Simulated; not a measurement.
**In (sc type): how the settings move a relaxation**

Aim: see which settings change the result for In (sc type), by how much, and at what cost.

Method: reference: DFT, LDA, PAW with the program's default frozen-core files, scalar-relativistic.

**1. Starting point**

Symmetry: Pm-3m, No. 221, cubic system. The conventional cell has a = 2.984 Å, b = 2.984 Å, c = 2.984 Å, α = 90.00°, β = 90.00°, γ = 90.00°. Around In (site symmetry m-3m) lie 6 In at 2.98 Å.

Structure file:

```cif
data_structure
_symmetry_space_group_name_H-M 'P 1'
_symmetry_Int_Tables_number 1
_cell_length_a 2.9845
_cell_length_b 2.9845
_cell_length_c 2.9845
_cell_angle_alpha 90.000
_cell_angle_beta 90.000
_cell_angle_gamma 90.000
_cell_volume 26.58
loop_
_atom_site_label
_atom_site_type_symbol
_atom_site_fract_x
_atom_site_fract_y
_atom_site_fract_z
_atom_site_occupancy
In1 In 0.00000 0.00000 0.00000 1
```

**2. Reference**

Contents of input.yaml:

```yaml
crystal:
  lattice:
    - [2.9844798467, 0.0, 0.0]
    - [0.0, 2.9844798467, 0.0]
    - [0.0, 0.0, 2.9844798467]
  atoms:
    - { symbol: In, position: [0.0, 0.0, 0.0] }
kpoints:
  mp_grid: { grid: [14, 14, 14] }
scf:
  occupations: { method: fermi_dirac, width: 0.05 }
hamiltonian:
  xc: lda
  pseudopotentials: { kind: paw }
output:
  forces: true
  stress: true
relax:
  f_tol: 0.005
  max_steps: 40
  cell: {}
```

Run with:

```bash
$ dft run input.yaml --threads 1 --pin off --max-ram 2048MiB --backend cpu --events-out ev --progress --plain --runs-dir out
```

Excerpt of the output:

```text
[...]
Basis set: ecut = 420 eV, 485 PW (Γ)
[...]
k-points: 120 of 2744
[...]
SCF iter   1: F=—  HF=-5457.095080 eV  |F-HF|=—  |Δ(HF+E_count)|=         —  Δρ=6.93e-3  dr2=6.81e-3  ethr=1.77e-3  ⟨swp⟩=5.8  Hψ=8085  notcnv=0
preconditioner: auto → none  [metal: Δε(μ)=0.058 eV  Ē_g=19.893 eV  σ=0.050 eV  W_gap=0.27  n_scr=6 (ndim 8)  ℏωp=26.0 eV  f_vac=0.000  D(μ)=0.55/eV (n_scr^D=0)  sad-step TF]
SCF iter   2: F=—  HF=-5457.091992 eV  |F-HF|=—  |Δ(HF+E_count)|=   3.09e-3  Δρ=3.10e-3  dr2=1.37e-3  ethr=5.24e-5  ⟨swp⟩=2.5  Hψ=2815  notcnv=0  defer=24
[...]
relax step   1: F+E_penalty+E_count = -5457.09150762 eV  Δ(F+E_penalty+E_count) = +0.000e0 eV  max|allowed force component| = 0.000e0 eV/Å  Δτ_max = 0.0000 Å  P = -0.619 GPa  Ω = 26.583 Å³  (6 SCF iters, dr2 threshold 1.00e-7 eV, accepted)
[...]
relax step   2: F+E_penalty+E_count = -5457.09227086 eV  Δ(F+E_penalty+E_count) = -7.632e-4 eV  max|allowed force component| = 0.000e0 eV/Å  Δτ_max = 0.0000 Å  P = +0.074 GPa  Ω = 26.173 Å³  energy of the carried Pulay correction = +5.150e-5 eV  (4 SCF iters, 
[...]
relax step   3: F+E_penalty+E_count = -5457.09227507 eV  Δ(F+E_penalty+E_count) = -4.219e-6 eV  max|allowed force component| = 0.000e0 eV/Å  Δτ_max = 0.0000 Å  P = -0.002 GPa  Ω = 26.216 Å³  energy of the carried Pulay correction = +4.604e-5 eV  (3 SCF iters, 
[...]
SCF iter   3: F=—  HF=-5457.092231 eV  |F-HF|=—  |Δ(HF+E_count)|=   1.86e-9  Δρ=6.98e-7  dr2=4.34e-11  ethr=1.91e-11  ⟨swp⟩=2.0  Hψ=2087  notcnv=0
SCF iter   4: F=-5457.092231 eV  HF=-5457.092231 eV  |F-HF|=2.73e-12  |Δ(HF+E_count)|=  1.27e-11  Δρ=1.05e-7  dr2=1.41e-12  ethr=1.00e-12  ⟨swp⟩=5.0  Hψ=4351  notcnv=0
[...]
relax step   4: F+E_penalty+E_count = -5457.09223146 eV  Δ(F+E_penalty+E_count) = +4.361e-5 eV  max|allowed force component| = 0.000e0 eV/Å  Δτ_max = 0.0000 Å  P = -0.002 GPa  Ω = 26.216 Å³  stress off target by 1.72e-3 GPa  SCF on the basis re-selected at thi
[...]
SCF converged after 4 iterations
Free energy (F): -5457.092231 eV
[...]
E sigma→0 (E₀):  -5457.090037 eV
[...]
Fermi energy:    9.646191 eV
[...]
  P = ⅓ Tr σ = -0.0017 GPa (-0.017 kbar)
--- Relaxed structure (3 steps of the walk, 3 accepted, 1 SCFs on fresh bases) ---
[...]
```

It took 4.9 s on 1 thread of Arm Neoverse V2, shared host; peak memory 0.31 GiB.

**3. Variant: occupations.method cold, occupations.width 0.01, preconditioner local_kerker, eigensolver.kind davidson**

input.yaml, as its differences from that of step 2:

```diff
@@ -10,3 +10,5 @@
 scf:
-  occupations: { method: fermi_dirac, width: 0.05 }
+  occupations: { method: cold, width: 0.01 }
+  mixing: { preconditioner: local_kerker }
+  eigensolver: { kind: davidson }
 hamiltonian:
```

Run with:

```bash
$ dft run input.yaml --threads 1 --pin off --max-ram 2048MiB --backend cpu --events-out ev --progress --plain --runs-dir out
```

Output, cut to the lines that bear on the results:

```text
[...]
Pseudopotentials: kind: paw
Pseudopotential: In, paw, valence charge 13, recommended cutoff 420 eV (normal)
Functional definition: SPW92
[...]
Crystal: 1 atoms, lattice volume = 26.583 Å³
Basis set: ecut = 420 eV, 485 PW (Γ)
Bands: 11, of which v1, the nominal top of the filled ones, is band 7 counted from 1 (6 counted from 0)
Symmetry: 48 space group operations
Space group: Pm-3m (ITA 221), of the structure as read, at distance tolerance 3.0e-5 Å
k-points: 120 of 2744
[...]
SCF iter   1: F=—  HF=-5457.092166 eV  |F-HF|=—  |Δ(HF+E_count)|=         —  Δρ=7.35e-3  dr2=7.78e-3  ethr=1.77e-3  ⟨swp⟩=10.6  Hψ=6752  notcnv=0
[...]
relax step   1: F+E_penalty+E_count = -5457.08931726 eV  Δ(F+E_penalty+E_count) = +0.000e0 eV  max|allowed force component| = 0.000e0 eV/Å  Δτ_max = 0.0000 Å  P = -0.619 GPa  Ω = 26.583 Å³  (5 SCF iters, dr2 threshold 1.00e-7 eV, accepted)
[...]
relax step   3: F+E_penalty+E_count = -5457.09006252 eV  Δ(F+E_penalty+E_count) = -5.679e-6 eV  max|allowed force component| = 0.000e0 eV/Å  Δτ_max = 0.0000 Å  P = +0.010 GPa  Ω = 26.216 Å³  energy of the carried Pulay correction = +4.610e-5 eV  (3 SCF iters, dr2 threshold 1.34e-8 eV, accepted)
[...]
relax step   4: F+E_penalty+E_count = -5457.09001895 eV  Δ(F+E_penalty+E_count) = +4.356e-5 eV  max|allowed force component| = 0.000e0 eV/Å  Δτ_max = 0.0000 Å  P = +0.010 GPa  Ω = 26.216 Å³  stress off target by 9.93e-3 GPa  SCF on the basis re-selected at this cell (its energy is not [...]
SCF converged after 4 iterations
Stability not checked: this state was not tested for a lower state beside it, because cold or Methfessel-Paxton smearing, or corrected tetrahedra, fill the levels in a way that the test cannot read (fill_not_monotonic; see scf.lower_state_search)
Free energy (F): -5457.090019 eV
[...]
E sigma→0 (E₀):  -5457.090018 eV
Entropy (-TS):   -0.000004 eV (-0.004 meV/atom)
Fermi energy:    9.640704 eV
[...]
--- Forces (eV/Å), atoms counted from 1 ---
  atom   1  In     0.00000000    -0.00000000    -0.00000000
[...]
--- Stress (GPa, compression-positive) ---
        0.009926       0.000000      -0.000000
        0.000000       0.009926       0.000000
       -0.000000       0.000000       0.009926
  P = ⅓ Tr σ = 0.0099 GPa (0.099 kbar)
--- Relaxed structure (3 steps of the walk, 3 accepted, 1 SCFs on fresh bases) ---
  F+E_penalty+E_count = -5457.09001895 eV   max|allowed force component| = 0.000e0 eV/Å   (the final SCF, on the basis selected at the relaxed cell)
  cell:  # Å, volume = 26.2155 Å³
    - [2.970659363527175, 1.8938311119807817e-33, -3.5308715647099323e-34]
    - [1.8938311119807817e-33, 2.970659363527175, 0.0]
    - [-3.5308715647099323e-34, 0.0, 2.970659363527175]
  atoms:
    - { symbol: In, position: [0.0, 0.0, 0.0] }
```

Run time: 5.5 s. Hardware: 1 thread of Arm Neoverse V2, shared host; peak memory 0.29 GiB.

Changing the smearing, mixing and solver hardly moves the energy: 0.0 meV/atom. Cost: 16 SCF cycles against 17.

**4. Side by side**

| run | ending | energy change | pressure (GPa) | gap (eV) | force (eV/Å) | cycles | time |
| --- | --- | --- | --- | --- | --- | --- | --- |
| reference | converged | 0 | 0.0 | 0.00 | 0.00 | 17 | 4.9 s |
| 1: occupations.method cold, occupations.width 0.01, preconditioner local_kerker, eigensolver.kind davidson | converged | 0.0 meV/atom (σ→0) | 0.0 | 0.00 | 0.00 | 16 | 5.5 s |

Changing the smearing, mixing and solver leaves the energy as it was (0.0 meV/atom). Cost: 16 SCF cycles against 17.
